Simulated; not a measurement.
# C4H10B, SMILES [CH2]CB(C)C: a comparison of dispersion corrections

Computed with the program's Python interface.

Run as a notebook:

```python
import dft

BASIS_SET = "def2-SVP"

c4h10b = (
    dft.Crystal.molecule()
    .atom("C", (-2.1252, -0.4373, 0.4505))
    .atom("C", (-0.9354, -0.9333, -0.3608))
    .atom("B", (0.3517, -0.0117, -0.1356))
    .atom("C", (0.3638, 1.4991, -0.6397))
    .atom("C", (1.6417, -0.6178, 0.5716))
    .atom("H", (-1.8964, -0.4417, 1.538))
    .atom("H", (-2.44, 0.5778, 0.1271))
    .atom("H", (-0.7046, -1.9749, -0.0535))
    .atom("H", (-1.1981, -0.9375, -1.4392))
    .atom("H", (0.5103, 2.1761, 0.2269))
    .atom("H", (1.1948, 1.6404, -1.3611))
    .atom("H", (-0.5945, 1.7487, -1.1401))
    .atom("H", (2.4393, 0.1508, 0.6409))
    .atom("H", (1.3758, -0.9594, 1.5932))
    .atom("H", (2.0166, -1.4794, -0.0184))
)
```

```python
model = c4h10b.calculation().basis(gaussian=BASIS_SET).spin("collinear", total=1)
for name in ["pbe", "pbe0"]:
    for correction in ("d3bj", "d4"):
        data = model.functional(name, dispersion=correction).run(threads=1).report
        print(f"{name:8s} {correction:5s} total {data['free_energy_ev']:.5f} eV, of which dispersion {1000 * data['dispersion']['energy']['ev']:.2f} meV")
```

    pbe      d3bj  total -4975.10678 eV, of which dispersion -291.80 meV
    pbe      d4    total -4975.08513 eV, of which dispersion -270.16 meV
    pbe0     d3bj  total -4976.31851 eV, of which dispersion -250.42 meV
    pbe0     d4    total -4976.29647 eV, of which dispersion -228.38 meV

What to keep in mind:
- Total energies depend on the basis set; only differences at equal settings carry meaning.
- The geometry is a force-field or estimated start, not a minimum of this method, and the basis set is short of its limit. D4 holds the three-body term, and d3bj doesn't.
- Hardware and time: 22 s on 1 thread of Arm Neoverse V2, with other jobs on the host, peak memory 0.39 GiB.
